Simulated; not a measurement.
# Ta2TiSi3: from a guess to a relaxed structure

Aim: relax a trial structure of Ta2TiSi3 and see where it ends.

Method: DFT PBE, scalar-relativistic, plane waves, PAW.

1 further run of the same task is left out (set aside as unsound or not needed).

## (1) The structure to begin with

The structure is hexagonal, space group P6/mmm (No. 191). Conventional cell: a = 4.158 Å, b = 4.158 Å, c = 7.274 Å, α = 90.00°, β = 90.00°, γ = 120.00°. Around Ti (site symmetry 6/mmm) lie 2 Ta at 2.01 Å and 6 Si at 2.40 Å. Ta (site symmetry 6mm) is surrounded by 1 Si at 1.63 Å. Si (site symmetry 6/mmm) has 2 Ta at 1.63 Å in its first shell of neighbours. Si (site symmetry -6m2) has 3 Si at 2.40 Å and 3 Ti at 2.40 Å in its first shell of neighbours.

As a file:

```cif
data_structure
_symmetry_space_group_name_H-M 'P6/mmm'
_symmetry_Int_Tables_number 191
_cell_length_a 4.1581
_cell_length_b 4.1581
_cell_length_c 7.2741
_cell_angle_alpha 90.000
_cell_angle_beta 90.000
_cell_angle_gamma 120.000
_cell_volume 108.92
loop_
_atom_site_label
_atom_site_type_symbol
_atom_site_symmetry_multiplicity
_atom_site_Wyckoff_symbol
_atom_site_fract_x
_atom_site_fract_y
_atom_site_fract_z
_atom_site_occupancy
Ti1 Ti 1 b 0.00000 0.00000 0.50000 1
Ta1 Ta 2 e 0.00000 0.00000 0.77580 1
Si1 Si 1 a 0.00000 0.00000 0.00000 1
Si2 Si 2 d 0.33333 0.66667 0.50000 1
```

A structure generator made this guess: random cell by space group and Wyckoff sites (P6/mmm, No. 191). Its size is a rough estimate.

## (2) Probe: one point on a coarse mesh

input.yaml

```yaml
crystal:
  lattice:
    - [4.15807277, 0.0, 0.0]
    - [-2.07903639, 3.60099665, 0.0]
    - [0.0, 0.0, 7.27410369]
  atoms:
    - { symbol: Ti, position: [0.0, 0.0, 0.5] }
    - { symbol: Ta, position: [0.0, 0.0, 0.77579927] }
    - { symbol: Ta, position: [0.0, 0.0, 0.22420073] }
    - { symbol: Si, position: [0.0, 0.0, 0.0] }
    - { symbol: Si, position: [0.33333333, 0.66666667, 0.5] }
    - { symbol: Si, position: [0.66666667, 0.33333333, 0.5] }
basis:
  ecutwfc: 420
kpoints:
  mp_grid: { grid: [6, 6, 4] }
hamiltonian:
  xc: pbe
scf:
  occupations: { method: gaussian, width: 0.1 }
  lower_state_search: "off"
output:
  forces: true
  stress: true
  eigenvalues: true
```

Launch:

```sh
$ dft run input.yaml --threads 1 --pin off --max-ram 2560MiB --backend cpu --events-out ev --progress --plain --runs-dir out
```

Standard output (excerpt; [...] marks lines left out):

```text
[...]
SCF converged after 9 iterations
Free energy (F): -24238.806906 eV
[...]
E sigma→0 (E₀):  -24238.793292 eV
Entropy (-TS):   -0.027228 eV (-4.538 meV/atom)
Fermi energy:    11.665699 eV
[...]
--- Forces (eV/Å), atoms counted from 1 ---
  atom   1  Ti     0.00000000     0.00000000     0.00000000
  atom   2  Ta     0.00000000     0.00000000   -34.90032171
  atom   3  Ta     0.00000000     0.00000000    34.90032171
  atom   4  Si     0.00000000     0.00000000     0.00000000
  atom   5  Si     0.00000000    -0.00000000     0.00000000
  atom   6  Si    -0.00000000     0.00000000     0.00000000
[...]
--- Stress (GPa, compression-positive) ---
       13.984858       0.000000       0.000000
        0.000000      13.984858       0.000000
        0.000000       0.000000     225.636999
  P = ⅓ Tr σ = 84.5356 GPa (845.356 kbar)
--- Band table (eV; the first three rows and the last of 21) ---
[...]
```

It took 5.3 s on 1 thread of Arm Neoverse V1, shared host; peak memory 0.39 GiB.

From the probe: pressure 84.5 GPa, largest force 34.90 eV/Å, gap on this mesh none (metal). A cheap, loose relaxation comes first.

## (3) A loose first relaxation

Changes to input.yaml since step 2:

```diff
@@ -25 +25,6 @@
   eigenvalues: true
+relax:
+  adjacent_minimum: "off"
+  f_tol: 0.04
+  max_steps: 70
+  cell: { stress_tol: 0.4 }
```

Launch:

```sh
$ dft run input.yaml --threads 1 --pin off --max-ram 2560MiB --backend cpu --events-out ev --progress --plain --runs-dir out
```

Standard output:

```text
Warning: RAYON_NUM_THREADS=1 ignored (pool sized by the plan → 1); use --threads N
Engine: dft, aarch64-unknown-linux-gnu
Pseudopotentials: kind: paw
Pseudopotential: Ti, paw, valence charge 12, recommended cutoff 420 eV (normal), Ti.paw
Pseudopotential: Ta, paw, valence charge 13, recommended cutoff 420 eV (normal), Ta.paw
Pseudopotential: Si, paw, valence charge 4, recommended cutoff 420 eV (normal), Si.paw
Functional definition: PBE
  parameter kappa = 0.804
  parameter beta = 0.06672455060314922
  exchange = pbe_x(kappa = kappa, mu = beta*pi^2/3)
  correlation = pbe_c(beta = beta)
Crystal: 6 atoms, lattice volume = 108.917 Å³
Basis set: ecut = 420 eV, 2059 PW (Γ), exchange–correlation on 60×60×100 points (8 copies of the dense FFT grid, shifted against one another)
Bands: 31, of which v1, the nominal top of the filled ones, is band 25 counted from 1 (24 counted from 0)
Symmetry: 24 space group operations
Space group: P6/mmm (ITA 191), of the structure as read, at distance tolerance 4.8e-5 Å
k-points: 21 of 144
Non-local potential: Ti, projectors of the file, l = 0: 3, l = 1: 2, l = 2: 3, l = 3: 1
Non-local potential: Ta, projectors of the file, l = 0: 3, l = 1: 2, l = 2: 2, l = 3: 1
Non-local potential: Si, projectors of the file, l = 0: 2, l = 1: 2, l = 2: 2
PAW form: soft (Blöchl's): semilocal exchange-correlation on the pseudo side does not see the compensation charge
PAW one-centre angular grid: Ti, 590 points (default); XC on 64 Gauss nodes
PAW one-centre angular grid: Ta, 590 points (default); XC on 64 Gauss nodes
PAW one-centre angular grid: Si, 110 points (default); XC on 64 Gauss nodes
Initial density: superposition of atomic densities (neutral atoms: chi_scale 0, normalization atom), corrected by the library's trained network
Initial wavefunctions: pseudopotential atomic-orbital guess
Functional: x = pbe(κ = 0.804, μ = 0.2195149727645171), c = pbe(β = 0.06672455060314922)
SCF iter   1: F=—  HF=-24239.290982 eV  |F-HF|=—  |Δ(HF+E_count)|=         —  Δρ=3.58e-2  dr2=5.46e0  ethr=1.77e-3  ⟨swp⟩=6.6  Hψ=3085  notcnv=0
preconditioner: auto → Kerker (q_TF=auto, 2.396 Å⁻¹)  [metal: Δε(μ)=0.028 eV  Ē_g=5.273 eV  σ=0.100 eV  W_gap=0.15  n_scr=22 (ndim 8)  ℏωp=18.1 eV  f_vac=0.000  D(μ)=5.35/eV (n_scr^D=36)]
SCF iter   2: F=—  HF=-24238.911652 eV  |F-HF|=—  |Δ(HF+E_count)|=   3.79e-1  Δρ=1.44e-2  dr2=1.01e0  ethr=1.77e-3  ⟨swp⟩=2.2  Hψ=966  notcnv=0  defer=19
SCF iter   3: F=—  HF=-24238.814331 eV  |F-HF|=—  |Δ(HF+E_count)|=   9.73e-2  Δρ=3.49e-3  dr2=3.78e-2  ethr=1.77e-3  ⟨swp⟩=2.0  Hψ=809  notcnv=0  defer=19
SCF iter   4: F=—  HF=-24238.808264 eV  |F-HF|=—  |Δ(HF+E_count)|=   6.07e-3  Δρ=1.63e-3  dr2=6.85e-3  ethr=7.56e-5  ⟨swp⟩=1.6  Hψ=840  notcnv=0  defer=15
SCF iter   5: F=—  HF=-24238.806972 eV  |F-HF|=—  |Δ(HF+E_count)|=   1.29e-3  Δρ=5.35e-4  dr2=9.22e-4  ethr=1.37e-5  ⟨swp⟩=2.0  Hψ=850  notcnv=0  defer=15
SCF iter   6: F=—  HF=-24238.807027 eV  |F-HF|=—  |Δ(HF+E_count)|=   5.48e-5  Δρ=1.76e-4  dr2=7.05e-5  ethr=1.84e-6  ⟨swp⟩=2.0  Hψ=872  notcnv=0  defer=15
SCF iter   7: F=—  HF=-24238.806904 eV  |F-HF|=—  |Δ(HF+E_count)|=   1.23e-4  Δρ=4.98e-5  dr2=5.45e-6  ethr=1.41e-7  ⟨swp⟩=2.0  Hψ=877  notcnv=0  defer=15
SCF iter   8: F=—  HF=-24238.806906 eV  |F-HF|=—  |Δ(HF+E_count)|=   2.13e-6  Δρ=1.69e-5  dr2=7.65e-7  ethr=1.09e-8  ⟨swp⟩=2.0  Hψ=879  notcnv=0  defer=15
SCF iter   9: F=-24238.806906 eV  HF=-24238.806906 eV  |F-HF|=6.61e-9  |Δ(HF+E_count)|=   1.27e-7  Δρ=4.29e-6  dr2=3.64e-8  ethr=2.00e-10  ⟨swp⟩=9.0  Hψ=3102  notcnv=0
SCF 1 converged in 9 iterations: F = -24238.806906 eV  dr2 = 3.64e-8
relax step   1: F+E_penalty+E_count = -24238.80690583 eV  Δ(F+E_penalty+E_count) = +0.000e0 eV  max|allowed force component| = 3.490e1 eV/Å  Δτ_max = 0.0000 Å  P = +84.536 GPa  Ω = 108.917 Å³  (9 SCF iters, dr2 threshold 1.00e-7 eV, accepted)
Crystal: 6 atoms, lattice volume = 115.210 Å³
Basis set: ecut = 420 eV, 2239 PW (Γ), exchange–correlation on 60×60×100 points (8 copies of the dense FFT grid, shifted against one another)
Initial density: handed on by an earlier stage of this run
Initial wavefunctions: those handed on with the density
SCF iter   1: F=—  HF=-24252.667092 eV  |F-HF|=—  |Δ(HF+E_count)|=         —  Δρ=4.92e-2  dr2=7.94e0  ethr=3.10e-3  ⟨swp⟩=7.6  Hψ=3162  notcnv=0
preconditioner: auto → LDOS  [metal: Δε(μ)=0.034 eV  Ē_g=5.337 eV  σ=0.100 eV  W_gap=0.18  n_scr=22 (ndim 8)  ℏωp=17.6 eV  f_vac=0.010  D(μ)=4.45/eV (n_scr^D=36)  β→1.0]
SCF iter   2: F=—  HF=-24252.216255 eV  |F-HF|=—  |Δ(HF+E_count)|=   4.51e-1  Δρ=3.63e-2  dr2=3.51e0  ethr=3.10e-3  ⟨swp⟩=3.8  Hψ=1751  notcnv=0  defer=21
preconditioner: auto → Kerker (q_TF=auto, 2.374 Å⁻¹)  [metal: Δε(μ)=0.004 eV  Ē_g=5.177 eV  σ=0.100 eV  W_gap=0.02  n_scr=22 (ndim 8)  ℏωp=17.6 eV  f_vac=0.002  D(μ)=5.25/eV (n_scr^D=36)  β→0.5]
SCF iter   3: F=—  HF=-24251.853592 eV  |F-HF|=—  |Δ(HF+E_count)|=   3.63e-1  Δρ=8.10e-3  dr2=7.75e-2  ethr=3.10e-3  ⟨swp⟩=2.5  Hψ=1094  notcnv=0  defer=18
SCF iter   4: F=—  HF=-24251.844425 eV  |F-HF|=—  |Δ(HF+E_count)|=   9.17e-3  Δρ=2.93e-3  dr2=1.10e-2  ethr=1.55e-4  ⟨swp⟩=2.5  Hψ=962  notcnv=0  defer=17
SCF iter   5: F=—  HF=-24251.844659 eV  |F-HF|=—  |Δ(HF+E_count)|=   2.33e-4  Δρ=7.78e-4  dr2=1.27e-3  ethr=2.20e-5  ⟨swp⟩=1.9  Hψ=841  notcnv=0  defer=17
SCF iter   6: F=—  HF=-24251.844822 eV  |F-HF|=—  |Δ(HF+E_count)|=   1.64e-4  Δρ=2.27e-4  dr2=1.85e-4  ethr=2.54e-6  ⟨swp⟩=2.0  Hψ=872  notcnv=0  defer=17
SCF iter   7: F=—  HF=-24251.844597 eV  |F-HF|=—  |Δ(HF+E_count)|=   2.25e-4  Δρ=9.64e-5  dr2=2.18e-5  ethr=3.70e-7  ⟨swp⟩=2.0  Hψ=878  notcnv=0  defer=18
SCF iter   8: F=—  HF=-24251.844596 eV  |F-HF|=—  |Δ(HF+E_count)|=   1.07e-6  Δρ=3.04e-5  dr2=2.25e-6  ethr=4.35e-8  ⟨swp⟩=2.0  Hψ=872  notcnv=0  defer=18
SCF iter   9: F=-24251.844596 eV  HF=-24251.844596 eV  |F-HF|=5.15e-8  |Δ(HF+E_count)|=   3.10e-7  Δρ=1.18e-5  dr2=3.95e-7  ethr=1.20e-9  ⟨swp⟩=10.5  Hψ=3002  notcnv=0
SCF 2 converged in 9 iterations: F = -24251.844596 eV  dr2 = 3.95e-7
relax step   2: F+E_penalty+E_count = -24251.84459627 eV  Δ(F+E_penalty+E_count) = -1.304e1 eV  max|allowed force component| = 8.936e0 eV/Å  Δτ_max = 0.1666 Å  P = +55.885 GPa  Ω = 115.210 Å³  energy of the carried Pulay correction = -2.193e-3 eV  (9 SCF iters, dr2 threshold 6.00e-7 eV, accepted)
Crystal: 6 atoms, lattice volume = 121.714 Å³
Basis set: ecut = 420 eV, 2349 PW (Γ), exchange–correlation on 60×60×100 points (8 copies of the dense FFT grid, shifted against one another)
iter 1 solved again at ethr=1.30e-3 eV; its pass at ethr=3.10e-3 eV (dr2=6.51e-1 eV) is discarded
SCF iter   1: F=—  HF=-24256.545131 eV  |F-HF|=—  |Δ(HF+E_count)|=         —  Δρ=1.67e-2  dr2=6.55e-1  ethr=1.30e-3  ⟨swp⟩=1.0  Hψ=3551  notcnv=0
preconditioner: auto → Kerker (q_TF=auto, 2.352 Å⁻¹)  [metal: Δε(μ)=0.017 eV  Ē_g=5.068 eV  σ=0.100 eV  W_gap=0.10  n_scr=34 (ndim 8)  ℏωp=17.2 eV  f_vac=0.004  D(μ)=5.55/eV (n_scr^D=36)]
SCF iter   2: F=—  HF=-24256.415531 eV  |F-HF|=—  |Δ(HF+E_count)|=   1.30e-1  Δρ=7.93e-3  dr2=1.57e-1  ethr=1.30e-3  ⟨swp⟩=2.3  Hψ=880  notcnv=0
SCF iter   3: F=—  HF=-24256.369010 eV  |F-HF|=—  |Δ(HF+E_count)|=   4.65e-2  Δρ=2.04e-3  dr2=1.78e-2  ethr=3.13e-4  ⟨swp⟩=2.3  Hψ=1092  notcnv=0
SCF iter   4: F=—  HF=-24256.365240 eV  |F-HF|=—  |Δ(HF+E_count)|=   3.77e-3  Δρ=8.02e-4  dr2=2.28e-3  ethr=3.55e-5  ⟨swp⟩=2.1  Hψ=943  notcnv=0  defer=2
SCF iter   5: F=—  HF=-24256.364959 eV  |F-HF|=—  |Δ(HF+E_count)|=   2.81e-4  Δρ=2.94e-4  dr2=5.15e-4  ethr=4.55e-6  ⟨swp⟩=2.0  Hψ=868  notcnv=0  defer=2
SCF iter   6: F=—  HF=-24256.364873 eV  |F-HF|=—  |Δ(HF+E_count)|=   8.59e-5  Δρ=1.00e-4  dr2=2.68e-5  ethr=1.03e-6  ⟨swp⟩=2.0  Hψ=852  notcnv=0  defer=2
SCF iter   7: F=—  HF=-24256.364884 eV  |F-HF|=—  |Δ(HF+E_count)|=   1.14e-5  Δρ=3.57e-5  dr2=3.26e-6  ethr=5.37e-8  ⟨swp⟩=2.0  Hψ=887  notcnv=0  defer=2
SCF iter   8: F=-24256.364885 eV  HF=-24256.364885 eV  |F-HF|=1.30e-7  |Δ(HF+E_count)|=   1.06e-6  Δρ=1.46e-5  dr2=4.12e-7  ethr=1.20e-9  ⟨swp⟩=9.6  Hψ=3192  notcnv=0
SCF 3 converged in 8 iterations: F = -24256.364885 eV  dr2 = 4.12e-7
relax step   3: F+E_penalty+E_count = -24256.36488519 eV  Δ(F+E_penalty+E_count) = -4.520e0 eV  max|allowed force component| = 4.329e0 eV/Å  Δτ_max = 0.0373 Å  P = +35.867 GPa  Ω = 121.714 Å³  energy of the carried Pulay correction = -4.333e-3 eV  (8 SCF iters, dr2 threshold 6.00e-7 eV, accepted)
[... from here on, the SCF cycles and remarks between the steps are left out ...]
relax step   4: F+E_penalty+E_count = -24259.04173085 eV  Δ(F+E_penalty+E_count) = -2.677e0 eV  max|allowed force component| = 1.689e0 eV/Å  Δτ_max = 0.0326 Å  P = +21.131 GPa  Ω = 129.057 Å³  energy of the carried Pulay correction = -6.610e-3 eV  (8 SCF iters, dr2 threshold 6.00e-7 eV, accepted)
relax step   5: F+E_penalty+E_count = -24260.51264264 eV  Δ(F+E_penalty+E_count) = -1.471e0 eV  max|allowed force component| = 5.064e-1 eV/Å  Δτ_max = 0.0222 Å  P = +10.037 GPa  Ω = 138.276 Å³  energy of the carried Pulay correction = -9.280e-3 eV  (8 SCF iters, dr2 threshold 6.00e-7 eV, accepted)
relax step   6: F+E_penalty+E_count = -24261.11911112 eV  Δ(F+E_penalty+E_count) = -6.065e-1 eV  max|allowed force component| = 7.511e-3 eV/Å  Δτ_max = 0.0125 Å  P = +3.083 GPa  Ω = 145.867 Å³  energy of the carried Pulay correction = -1.134e-2 eV  (8 SCF iters, dr2 threshold 6.00e-7 eV, accepted)
relax step   7: F+E_penalty+E_count = -24261.17943869 eV  Δ(F+E_penalty+E_count) = -6.033e-2 eV  max|allowed force component| = 3.603e-1 eV/Å  Δτ_max = 0.0111 Å  P = -0.985 GPa  Ω = 150.898 Å³  energy of the carried Pulay correction = -1.263e-2 eV  (8 SCF iters, dr2 threshold 6.00e-7 eV, accepted)
relax step   8: F+E_penalty+E_count = -24261.19681176 eV  Δ(F+E_penalty+E_count) = -1.737e-2 eV  max|allowed force component| = 3.278e-3 eV/Å  Δτ_max = 0.0156 Å  P = -0.130 GPa  Ω = 149.793 Å³  energy of the carried Pulay correction = -1.235e-2 eV  (7 SCF iters, dr2 threshold 6.00e-7 eV, accepted)
relax step   9: F+E_penalty+E_count = -24261.19723401 eV  Δ(F+E_penalty+E_count) = -4.222e-4 eV  max|allowed force component| = 1.111e-2 eV/Å  Δτ_max = 0.0008 Å  P = +0.066 GPa  Ω = 149.588 Å³  energy of the carried Pulay correction = -1.230e-2 eV  (6 SCF iters, dr2 threshold 6.00e-7 eV, accepted)
relax step  10: F+E_penalty+E_count = -24261.33169448 eV  Δ(F+E_penalty+E_count) = -1.345e-1 eV  max|allowed force component| = 1.659e-2 eV/Å  Δτ_max = 0.0000 Å  P = +1.158 GPa  Ω = 149.588 Å³  stress off target by 2.68e0 GPa  SCF on the basis re-selected at this cell (its energy is not comparable with the rows above)  (7 SCF iters)
relax step  11: F+E_penalty+E_count = -24261.34402511 eV  Δ(F+E_penalty+E_count) = -1.233e-2 eV  max|allowed force component| = 2.161e-2 eV/Å  Δτ_max = 0.0010 Å  P = +0.141 GPa  Ω = 151.445 Å³  energy of the carried Pulay correction = -3.178e-4 eV  (7 SCF iters, dr2 threshold 6.00e-7 eV, accepted)
iter 1 solved again at ethr=2.75e-6 eV; its pass at ethr=3.10e-3 eV (dr2=1.38e-3 eV) is discarded
SCF iter   1: F=—  HF=-24261.344073 eV  |F-HF|=—  |Δ(HF+E_count)|=         —  Δρ=9.79e-5  dr2=4.37e-7  ethr=2.75e-6  ⟨swp⟩=3.0  Hψ=4376  notcnv=0
eigensolver tolerance schedule: the retry pair's looser diagonalisation over-reported the residual by 3145.72 of it (diagonalisation noise at an unbounded share of the residual, at the tolerance the schedule requests for it); recorded, not acted on — ethr = c·dr2/N_el stays at c = 1.0e-1
preconditioner: auto → Kerker (q_TF=auto, 2.268 Å⁻¹)  [metal: Δε(μ)=0.030 eV  Ē_g=4.239 eV  σ=0.100 eV  W_gap=0.17  n_scr=36 (ndim 8)  ℏωp=15.4 eV  f_vac=0.000  D(μ)=5.98/eV (n_scr^D=48)]
SCF iter   2: F=—  HF=-24261.344279 eV  |F-HF|=—  |Δ(HF+E_count)|=   2.06e-4  Δρ=4.97e-5  dr2=1.70e-7  ethr=8.74e-10  ⟨swp⟩=3.4  Hψ=1444  notcnv=0
SCF iter   3: F=—  HF=-24261.344332 eV  |F-HF|=—  |Δ(HF+E_count)|=   5.29e-5  Δρ=6.47e-6  dr2=4.20e-8  ethr=3.41e-10  ⟨swp⟩=2.0  Hψ=856  notcnv=0
SCF iter   4: F=—  HF=-24261.344333 eV  |F-HF|=—  |Δ(HF+E_count)|=   7.20e-7  Δρ=1.44e-6  dr2=8.91e-9  ethr=8.41e-11  ⟨swp⟩=1.8  Hψ=696  notcnv=0
iter 5 did not close the SCF: its close was put off for the readings that it lacked (scf_convergence_deferred on its scf_iter line)
SCF iter   5: F=-24261.344333 eV  HF=-24261.344333 eV  |F-HF|=8.40e-10  |Δ(HF+E_count)|=   4.37e-9  Δρ=6.17e-7  dr2=2.73e-9  ethr=1.78e-11  ⟨swp⟩=2.0  Hψ=804  notcnv=0
SCF iter   6: F=-24261.344333 eV  HF=-24261.344333 eV  |F-HF|=3.82e-10  |Δ(HF+E_count)|=  4.77e-10  Δρ=4.52e-7  dr2=5.49e-10  ethr=5.46e-12  ⟨swp⟩=3.0  Hψ=2233  notcnv=0
SCF 12 converged in 6 iterations: F = -24261.344333 eV  dr2 = 5.49e-10
relax step  12: F+E_penalty+E_count = -24261.34433273 eV  Δ(F+E_penalty+E_count) = -3.076e-4 eV  max|allowed force component| = 2.155e-2 eV/Å  Δτ_max = 0.0000 Å  P = +0.139 GPa  Ω = 151.445 Å³  stress off target by 3.76e-1 GPa  SCF on the basis re-selected at this cell (its energy is not comparable with the rows above)  (6 SCF iters)
basis re-selected at this cell: Δ(F+E_penalty+E_count) = -3.076e-4 eV, ΔP = -0.001 GPa vs the last step (what re-selecting the basis moved, of the pressure what is left beyond the Pulay correction that the steps carried, after the strain that the cell walked since its last selection, with what the two solves' SCF thresholds leave and, on support functions, any second-order correction that the steps lacked; it is no measure of the basis error at this ecutwfc). This SCF's stress stands 3.76e-1 GPa from its target on what of the cell is left free (relax.cell.stress_tol is 4.00e-1 GPa) and its largest allowed force component is 2.15e-2 eV/Å (relax.f_tol is 4.00e-2 eV/Å): within both
SCF converged after 6 iterations
Free energy (F): -24261.344333 eV
Harris-Foulkes:  -24261.344333 eV  (|F-HF|=3.82e-10)
Internal energy: -24261.314420 eV  (E = F + TS)
E sigma→0 (E₀):  -24261.329377 eV
Entropy (-TS):   -0.029912 eV (-4.985 meV/atom)
Fermi energy:    7.605576 eV
--- Per-component energies (eV) ---
  E_band       = -704.199432
  E_kinetic    = 1126.864117
  E_local      = -5018.015965  (includes V_loc(G=0)·N_el)
  E_nonlocal   = 119.171557
  E_hartree    = 2069.056081
  E_xc         = -694.525430
  E_vxc        = -662.954613  (∫ρ·V_xc dr)
  E_paw        = -19380.709987  (= ΣΔE_a)
  E_vpaw       = -407.377639  (= ΣTr[D̂ρ^β])
  E_aug_tail   = 0.000457  (compensation charges beyond the density's cutoff)
  E_ewald      = -2483.155250
  E_smearing   = -0.029912  (= −TS)
  E_closure    = 0.000000  (closes the sum)
  Σ components = -24261.344333   (vs F -24261.344333, Δ=0.00e0)
--- Forces (eV/Å), atoms counted from 1 ---
  atom   1  Ti     0.00000000    -0.00000000     0.00000000
  atom   2  Ta     0.00000000     0.00000000     0.02154863
  atom   3  Ta     0.00000000    -0.00000000    -0.02154863
  atom   4  Si     0.00000000    -0.00000000     0.00000000
  atom   5  Si     0.00000000     0.00000000     0.00000000
  atom   6  Si    -0.00000000    -0.00000000     0.00000000
  max |Σ_I F_I| component: 3.70e-17 eV/Å
--- Stress (GPa, compression-positive) ---
        0.021065       0.000000       0.000000
        0.000000       0.021065       0.000000
        0.000000       0.000000       0.376116
  P = ⅓ Tr σ = 0.1394 GPa (1.394 kbar)
--- Band table (eV; the first three rows and the last of 21) ---
  k-point 0: bands = ["-60.9434", "-60.9417", "-47.8195", "-27.9324", "-27.5158", "-27.5158", "-27.5051", "-27.5051", "-27.3364", "-24.1397", "-24.1397", "-23.9772", "-3.4807", "0.0454", "2.5657", "3.4425", "3.4425", "5.3694", "5.8611", "5.8859", "6.0180", "6.0180", "6.6588", "6.6588", "6.6810", "7.6952", "7.6952", "8.1989", "8.3584", "8.3584", "8.8952"]
  k-point 1: bands = ["-60.9434", "-60.9418", "-47.8195", "-27.9335", "-27.5158", "-27.5158", "-27.5051", "-27.5051", "-27.3348", "-24.1397", "-24.1397", "-23.9777", "-3.4780", "0.0475", "2.7318", "3.4426", "3.4426", "4.5393", "5.8860", "5.9249", "5.9249", "5.9316", "6.8229", "6.8229", "7.6585", "7.6788", "7.6788", "8.1626", "8.3808", "8.3808", "8.8867"]
  k-point 2: bands = ["-60.9433", "-60.9418", "-47.8195", "-27.9346", "-27.5158", "-27.5158", "-27.5052", "-27.5052", "-27.3333", "-24.1397", "-24.1397", "-23.9781", "-3.4753", "0.0496", "3.0153", "3.4428", "3.4428", "3.8949", "5.8557", "5.8557", "5.8861", "5.9788", "6.9703", "6.9703", "7.6634", "7.6634", "7.9352", "8.4022", "8.4022", "8.7588", "8.8751"]
  k-point 20: bands = ["-60.9432", "-60.9417", "-47.8187", "-27.9330", "-27.5230", "-27.5230", "-27.5121", "-27.5121", "-27.3320", "-24.1532", "-24.1532", "-23.9773", "-0.7574", "-0.7574", "0.7573", "2.2068", "4.2471", "4.2471", "4.4628", "5.9466", "5.9466", "6.8322", "6.8322", "7.7470", "8.3287", "8.3287", "8.4019", "8.4019", "8.4539", "8.4539", "8.4965"]
--- Relaxed structure (10 steps of the walk, 10 accepted, 2 SCFs on fresh bases) ---
  F+E_penalty+E_count = -24261.34433273 eV   max|allowed force component| = 2.155e-2 eV/Å   (the final SCF, on the basis selected at the relaxed cell)
  cell:  # Å, volume = 151.4450 Å³
    - [4.326509762174312, 3.0036892776024816e-9, 0.0]
    - [-2.1632548836884267, 3.7468673622624786, 0.0]
    - [0.0, 0.0, 9.34219274264067]
  atoms:
    - { symbol: Ti, position: [6.786331471401641e-35, 7.260882107465974e-35, 0.49999999999999994] }
    - { symbol: Ta, position: [1.1062832077278426e-35, 1.857480273220082e-35, 0.7378585580790382] }
    - { symbol: Ta, position: [-1.8722936389861662e-35, -3.713691323004192e-35, 0.2621414419209616] }
    - { symbol: Si, position: [-1.8452332904096492e-35, 1.2978246816206055e-36, -3.1797245862957207e-19] }
    - { symbol: Si, position: [0.3333333333333333, 0.6666666666666665, 0.49999999999999994] }
    - { symbol: Si, position: [0.6666666666666667, 0.33333333333333326, 0.49999999999999994] }
```

Wall time 71 s (1 thread of Arm Neoverse V1, shared host); peak memory 0.44 GiB.

Step by step:

```csv
step,E - E(step 1) (eV/cell),largest force component (eV/Å),pressure (GPa),volume (Å³)
1,0.0000,34.9003,84.54,108.92
2,-13.0377,8.9364,55.89,115.21
3,-17.5580,4.3293,35.87,121.71
4,-20.2348,1.6886,21.13,129.06
5,-21.7057,0.5064,10.04,138.28
6,-22.3122,0.0075,3.08,145.87
7,-22.3725,0.3603,-0.99,150.90
8,-22.3899,0.0033,-0.13,149.79
9,-22.3903,0.0111,0.07,149.59
10,-22.5248,0.0166,1.16,149.59
11,-22.5371,0.0216,0.14,151.44
12,-22.5374,0.0215,0.14,151.44
```

Step 1 is the start. Steps 10, 12 each repeat the geometry before them on a plane-wave basis chosen anew, so the energy can jump there without any move.

|  | before | after | change |
| --- | --- | --- | --- |
| a (Å) | 4.158 | 4.327 | +4.1 % |
| b (Å) | 4.158 | 4.327 | +4.1 % |
| c (Å) | 7.274 | 9.342 | +28.4 % |
| volume (Å³/atom) | 18.15 | 25.24 | +39.0 % |
| shortest distance (Å) | 1.631 | 2.222 | +36.3 % |
| space group (0.01 Å) | P6/mmm | P6/mmm | same |

Forces and stress were held to the start's 24 operations: a distortion of lower symmetry was not tested.

[end of part 1 of 2]
